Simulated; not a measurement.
A run of the program is set up as follows.

The input input.yaml:

```yaml
crystal:
  lattice:
    - [2.70834008, 0.0, 0.0]
    - [0.0, 2.70834008, 0.0]
    - [0.0, 0.0, 2.70834008]
  atoms:
    - { symbol: Ti, position: [0.0, 0.0, 0.0], spin: 1.19 }
    - { symbol: O, position: [0.5, 0.5, 0.5] }
hamiltonian:
  xc: lda
  pseudopotentials: { kind: paw }
  hubbard: { sites: [{ species: Ti, l: d, u_eff: 2.0 }] }
magnetization:
  spin_polarized: true
kpoints:
  mp_grid: { grid: [7, 7, 7] }
scf:
  occupations: { method: gaussian, width: 0.05 }
output:
  forces: true
  stress: true
  eigenvalues: true
```

Potentials or basis: built-in PAW.

The run is started by

```sh
$ dft run input.yaml --threads 2 --pin off --max-ram 5632MiB --backend cpu --events-out ev --progress --plain --runs-dir out
```

(1) What does it give for the absolute moment?

(2) Estimate the band gap on the k mesh.

Answers

(1) 0.18 μB per cell.

(2) none (metal or under the smearing width).

Caveat: the magnetic or orbital state may not be the lowest.

Cost: the LDA+U single point behind this (2 atoms in its input) took 1.1 s of wall time on 2 threads of Arm Neoverse V2, with a peak memory of 0.28 GiB. The host was shared, and the program was a development build.
